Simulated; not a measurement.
# CH2ClGaS: the cost of one run

Program: an electronic-structure code through its Python package. Level of theory: MP2/def2-SVP. These are calculated values, not measurements.

## (1) Starting point

Bond lengths: Cl1–Ga2 2.607 Å, Ga2–C3 2.001 Å, Ga2–S4 2.496 Å, C3–S4 1.729 Å, C3–H5 1.098 Å, C3–H6 1.133 Å. Angles: Cl1–Ga2–C3 74.9°, Cl1–Ga2–S4 94.0°, C3–Ga2–S4 43.5°, Ga2–C3–S4 83.7°, Ga2–C3–H5 164.5°, Ga2–C3–H6 65.0°, S4–C3–H5 111.8°, S4–C3–H6 108.6°, H5–C3–H6 106.6°, Ga2–S4–C3 52.8°.

The script holds or builds the structure itself.

## (2) The code

Input file bde.py:

```python
import dft


def total_energy(molecule, charge=0, unpaired=0):
    calc = (
        molecule.calculation()
        .basis(gaussian='def2-SVP')
        .correlation('mp2')
    )
    if charge:
        calc = calc.charge(charge)
    if unpaired:
        calc = calc.spin('collinear', total=unpaired)
    return calc.run().report['free_energy_ev']

def without(molecule, index):
    rest = dft.Crystal.molecule()
    for i, site in enumerate(molecule.cartesian_sites):
        if i != index:
            rest = rest.atom(site.symbol, site.position_ang)
    return rest

ch2clgas = (
    dft.Crystal.molecule()
    .atom('Cl', [-0.2507, -2.0599, 1.3263])
    .atom('Ga', [0.5582, -1.0807, -0.9506])
    .atom('C', [0.0086, 0.5082, 0.1353])
    .atom('S', [-1.2429, 0.6444, -1.0496])
    .atom('H', [-0.0421, 1.3169, 0.8767])
    .atom('H', [1.011, 0.6072, -0.3842])
)

whole = total_energy(ch2clgas, 0)
hydrogen = total_energy(dft.Crystal.molecule().atom('H', (0, 0, 0)), 0, 1)
print(f'E(molecule) = {whole:.5f} eV, E(H) = {hydrogen:.5f} eV')
for index in [5]:
    radical = total_energy(without(ch2clgas, index), 0, 1)
    print(f'H{index}: homolysis {(radical + hydrogen - whole):.3f} eV')
    anion = total_energy(without(ch2clgas, index), -1)
    print(f'H{index}: loss of a proton {(anion - whole):.3f} eV')
```

## (3) What the engine is handed

The package turns the script's settings into the engine's input (first run):

```yaml
crystal:
  periodic: [false, false, false]
  atoms:
    - { symbol: Cl, position_ang: [-0.2507, -2.0599, 1.3263] }
    - { symbol: Ga, position_ang: [0.5582, -1.0807, -0.9506] }
    - { symbol: C, position_ang: [0.0086, 0.5082, 0.1353] }
    - { symbol: S, position_ang: [-1.2429, 0.6444, -1.0496] }
    - { symbol: H, position_ang: [-0.0421, 1.3169, 0.8767] }
    - { symbol: H, position_ang: [1.011, 0.6072, -0.3842] }
basis:
  gaussian:
    orbitals: def2-SVP
correlation:
  method: mp2
```

## (4) Running it

On the command line:

```sh
python bde.py
```

Q: Estimate wall time and peak memory on 1 thread of Arm Neoverse V1, shared host.

About 19 s, with a peak of 0.32 GiB.
